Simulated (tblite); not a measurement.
# C5H8FN: the cost of one run

Computed with tblite 0.8.0 and PySCF 2.14.0; each step states its level. No surroundings beyond the atoms listed, unless a continuum is named. Atoms count from 0, parts from 1.

## (1) The system as given

15 atoms, charge 0, multiplicity 1; geometry: rigid parts in contact. Parts: 1 = atoms 0–9, `Fc1ccc[cH-]1`, charge -1; 2 = atoms 10–14, `[NH4+]`, charge 1.

## (2) Search for minima with GFN2-xTB

What the job is given:

```
{"job": {"kind": "dock", "xc": "GFN2-xTB", "basis": "xTB"}, "charge": 0, "multiplicity": 1, "parts": [{"atoms": "0-9", "charge": -1, "multiplicity": 1}, {"atoms": "10-14", "charge": 1, "multiplicity": 1}]}
F      2.524943     0.086539    -0.016051
C      1.127538     0.038982    -0.006460
C      0.376439    -1.115859    -0.163262
C     -0.962760    -0.722075    -0.092421
C     -1.009011     0.654065     0.104320
C      0.300455     1.139433     0.159160
H      0.755996    -2.117052    -0.309145
H     -1.817961    -1.382695    -0.178355
H     -1.906507     1.254307     0.199636
H      0.610868     2.164354     0.302578
N      0.030617     1.353650    -2.727693
H      0.447610     0.916687    -3.561690
H     -0.709464     0.742922    -2.354020
H      0.757539     1.489423    -2.011247
H     -0.373418     2.265436    -2.984037
```

Method: GFN2-xTB search for minima from random contacts, gas phase.

Started as:

```
OMP_NUM_THREADS=1 python cluster_run.py task.json out
```

This one command runs all jobs of the session in turn.

Q: Estimate the wall time of this first job on 1 thread of Arm Neoverse N1, shared host.

About 20 s.
